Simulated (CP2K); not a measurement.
# HF/def2-TZVPP run of GeF2 (SMILES [F][Ge][F])

Aim: the energy change on altering one bond length of GeF2 at HF/def2-TZVPP, from 2 runs. 

Program for the calculation: CP2K 2026.2.

1 further run of the same task is left out (set aside as unsound or not needed).

## (1) The structure to begin with

GeF2 has 3 atoms, charge 0, and is taken as a singlet. SMILES: `[F][Ge][F]`. Geometry: relaxed at PBE0-D4/def2-TZVP.

Bond lengths: F1–Ge2 1.745 Å, Ge2–F3 1.745 Å. Angles: F1–Ge2–F3 97.2°.

## (2) A single-point energy at HF/def2-TZVPP

Contents of gas.inp:

```
&FORCE_EVAL
  METHOD QUICKSTEP
  &DFT
    BASIS_SET_FILE_NAME ./def2_tzvpp.basis
    POTENTIAL_FILE_NAME POTENTIAL
    CHARGE 0
    MULTIPLICITY 1
    ! Quickstep
    &QS
      METHOD GAPW
      EPS_DEFAULT 1.0E-10
    &END QS
    &MGRID
      CUTOFF 280
      REL_CUTOFF 50
      NGRIDS 4
    &END MGRID
    ! cluster boundary conditions
    &POISSON
      PERIODIC NONE
      POISSON_SOLVER MULTIPOLE
    &END POISSON
    ! SCF settings
    &SCF
      SCF_GUESS ATOMIC
      EPS_SCF 1.0E-07
      MAX_SCF 80
      ADDED_MOS 3
      &DIAGONALIZATION
        ALGORITHM STANDARD
      &END DIAGONALIZATION
      &MIXING
        METHOD DIRECT_P_MIXING
        ALPHA 0.4
      &END MIXING
    &END SCF
    &XC
      &XC_FUNCTIONAL NONE
      &END XC_FUNCTIONAL
      &HF
        FRACTION 1
        &SCREENING
          EPS_SCHWARZ 1.0E-10
          SCREEN_ON_INITIAL_P F
        &END SCREENING
        &INTERACTION_POTENTIAL
          POTENTIAL_TYPE COULOMB
        &END INTERACTION_POTENTIAL
        &MEMORY
          MAX_MEMORY 1050
        &END MEMORY
      &END HF
    &END XC
    &PRINT
      &MOMENTS
        PERIODIC F
        REFERENCE COM
        MAX_MOMENT 1
      &END MOMENTS
      &MO ON
        ENERGIES T
        OCCUPATION_NUMBERS T
        NDIGITS 6
        &EACH
          QS_SCF 0
        &END EACH
        ADD_LAST NUMERIC
      &END MO
      &LOWDIN ON
      &END LOWDIN
      &HIRSHFELD OFF
      &END HIRSHFELD
    &END PRINT
  &END DFT
  &SUBSYS
    &CELL
      ABC [angstrom] 8.3 9.4 7.8
      PERIODIC NONE
    &END CELL
    &COORD
      F     -0.675900    -1.101800    -0.497500
      Ge     0.637500    -0.295200     0.320200
      F      0.027600     1.332100     0.164100
    &END COORD
    &TOPOLOGY
      &CENTER_COORDINATES
      &END CENTER_COORDINATES
    &END TOPOLOGY
    &KIND F
      BASIS_SET def2-TZVPP
      POTENTIAL ALL
      LEBEDEV_GRID 194
      RADIAL_GRID 100
    &END KIND
    &KIND Ge
      BASIS_SET def2-TZVPP
      POTENTIAL ALL
      LEBEDEV_GRID 194
      RADIAL_GRID 100
    &END KIND
  &END SUBSYS
&END FORCE_EVAL

&GLOBAL
  PROJECT_NAME gas
  RUN_TYPE ENERGY
  PRINT_LEVEL MEDIUM
&END GLOBAL
```

Command:

```console
OMP_NUM_THREADS=1 cp2k.psmp -i gas.inp -o gas.out
```

Log:

```text
CP2K| version string:                                       CP2K version 2026.2
[...]
 GLOBAL| Method name                                                        CP2K
[...]
 GLOBAL| Run type                                                         ENERGY
[...]
 DFT| Spin restricted Kohn-Sham (RKS) calculation                            RKS
 DFT| Multiplicity                                                             1
[...]
 DFT| Charge                                                                   0
[...]
 QS| Method:                                                                GAPW
[...]
 QS| Density cutoff [a.u.]:                                                140.0
[...]
 QS| Relative density cutoff [a.u.]:                                        25.0
[...]
                             - Atoms:                                          3
[...]
                             - Spherical basis functions:                    110
[...]
 Number of electrons:                                                         50
[...]
     1 P_Mix/Diag. 0.40E+00    9.7     0.37727825     -2274.1336587986 -2.27E+03
[...]
    17 DIIS/Diag.  0.11E-06    0.6     0.00000002     -2274.4173612047  2.73E-12
  *** SCF run converged in    17 steps ***
[...]
  Overlap energy of the core charge distribution:               0.00000264355812
  Self energy of the core charge distribution:               -744.06208821487644
  Core Hamiltonian energy:                                  -1714.16075989381579
  Hartree energy:                                              78.03104437252541
  Exchange-correlation energy:                                  0.00000000000000
  Hartree-Fock Exchange energy:                               -97.77473079813960
[...]
                     Mulliken Population Analysis
 #  Atom  Element  Kind  Atomic population                           Net charge
       1     F        1          9.470776                             -0.470776
       2     Ge       2         31.058039                              0.941961
       3     F        1          9.471185                             -0.471185
 # Total charge                             50.000000                  0.000000
[...]
  Dipole moment [Debye]
    X=  0.2241519E+01 Y= -0.9782793E+00 Z=  0.1131490E+01  Total=      2.6947558
 ENERGY| Total FORCE_EVAL ( QS ) energy [hartree]          -2274.417361204667031
[...]
```

It took 20 s on 1 thread of Arm Neoverse V1, shared host; peak memory 0.53 GiB.

## (3) The distorted shape at the same level

Contents of job.inp:

```
&GLOBAL
  PROJECT job
  RUN_TYPE ENERGY
  PRINT_LEVEL MEDIUM
&END

&FORCE_EVAL
  METHOD Quickstep
  &DFT
    BASIS_SET_FILE_NAME ./def2_tzvpp.basis
    POTENTIAL_FILE_NAME POTENTIAL
    CHARGE 0
    MULTIPLICITY 1
    &QS
      METHOD GAPW
      EPS_DEFAULT 1.0E-10
    &END
    ! real-space grids
    &MGRID
      CUTOFF 280
      REL_CUTOFF 50
      NGRIDS 4
    &END
    &POISSON
      PERIODIC NONE
      POISSON_SOLVER MULTIPOLE
    &END
    ! SCF settings
    &SCF
      SCF_GUESS ATOMIC
      EPS_SCF 1.0E-07
      MAX_SCF 150
      ADDED_MOS 5
      &DIAGONALIZATION
        ALGORITHM STANDARD
      &END
      &MIXING
        METHOD DIRECT_P_MIXING
        ALPHA 0.4
      &END
    &END
    &XC
      &XC_FUNCTIONAL NONE
      &END
      &HF
        FRACTION 1
        &SCREENING
          EPS_SCHWARZ 1.0E-10
          SCREEN_ON_INITIAL_P F
        &END
        &INTERACTION_POTENTIAL
          POTENTIAL_TYPE COULOMB
        &END
        &MEMORY
          MAX_MEMORY 1050
        &END
      &END
    &END
    &PRINT
      &MOMENTS
        PERIODIC F
        REFERENCE COM
        MAX_MOMENT 1
      &END
      &MO ON
        ENERGIES T
        OCCUPATION_NUMBERS T
        NDIGITS 6
        &EACH
          QS_SCF 0
        &END
        ADD_LAST NUMERIC
      &END
      &LOWDIN ON
      &END
      &HIRSHFELD OFF
      &END
    &END
  &END
  ! atoms, cell and kinds
  &SUBSYS
    ! box in angstrom
    &CELL
      ABC [angstrom] 8.5 9.6 7.9
      PERIODIC NONE
    &END
    &COORD
      F      3.494794     3.522554     3.479822
      Ge     5.005206     4.450146     4.420178
      F      4.395306     6.077446     4.264078
    &END
    &KIND F
      BASIS_SET def2-TZVPP
      POTENTIAL ALL
      LEBEDEV_GRID 194
      RADIAL_GRID 100
    &END
    &KIND Ge
      BASIS_SET def2-TZVPP
      POTENTIAL ALL
      LEBEDEV_GRID 194
      RADIAL_GRID 100
    &END
  &END
&END
```

Command:

```console
OMP_NUM_THREADS=1 cp2k.psmp -i job.inp -o job.out
```

Log:

```text
CP2K| version string:                                       CP2K version 2026.2
[...]
 GLOBAL| Method name                                                        CP2K
[...]
 GLOBAL| Run type                                                         ENERGY
[...]
 DFT| Spin restricted Kohn-Sham (RKS) calculation                            RKS
 DFT| Multiplicity                                                             1
[...]
 DFT| Charge                                                                   0
[...]
 QS| Method:                                                                GAPW
[...]
 QS| Density cutoff [a.u.]:                                                140.0
[...]
 QS| Relative density cutoff [a.u.]:                                        25.0
[...]
                             - Atoms:                                          3
[...]
                             - Spherical basis functions:                    110
[...]
 Number of electrons:                                                         50
[...]
     1 P_Mix/Diag. 0.40E+00    9.5     0.30192076     -2273.9026847855 -2.27E+03
[...]
    17 DIIS/Diag.  0.26E-06    0.6     0.00000007     -2274.3881570154  0.00E+00
  *** SCF run converged in    17 steps ***
[...]
  Overlap energy of the core charge distribution:               0.00000132681055
  Self energy of the core charge distribution:               -744.06208821487644
  Core Hamiltonian energy:                                  -1714.32408295411005
  Hartree energy:                                              78.22093040494138
  Exchange-correlation energy:                                  0.00000000000000
  Hartree-Fock Exchange energy:                               -97.70026945515473
[...]
                     Mulliken Population Analysis
 #  Atom  Element  Kind  Atomic population                           Net charge
       1     F        1          9.609600                             -0.609600
       2     Ge       2         30.934013                              1.065987
       3     F        1          9.456387                             -0.456387
 # Total charge                             50.000000                 -0.000000
[...]
  Dipole moment [Debye]
    X=  0.3640517E+01 Y= -0.9790606E-01 Z=  0.2011314E+01  Total=      4.1603282
 ENERGY| Total FORCE_EVAL ( QS ) energy [hartree]          -2274.388157015353954
[...]
```

Wall time 20 s (1 thread of Arm Neoverse V1, shared host); peak memory 0.54 GiB.

## (4) What came out

At HF/def2-TZVPP:

| quantity | value |
| --- | --- |
| first shape: total energy | -2274.41736 Eh |
| first shape: dipole moment | 2.69 D |
| first shape: HOMO energy | -11.69 eV |
| first shape: LUMO energy | 0.52 eV |
| first shape: HOMO–LUMO gap | 12.21 eV |
| distorted shape: total energy | -2274.38816 Eh |
| distorted shape: dipole moment | 4.16 D |
| distorted shape: HOMO energy | -12.27 eV |
| distorted shape: LUMO energy | -0.06 eV |
| distorted shape: HOMO–LUMO gap | 12.21 eV |
| energy change with the F1–Ge2 bond stretched from 1.745 to 2.006 Å | 0.795 eV |

What this shows: With the F1–Ge2 bond stretched from 1.745 to 2.006 Å the energy rises by 0.79 eV (76.7 kJ/mol). The first shape isn't relaxed at this level, so the change isn't measured from a minimum.
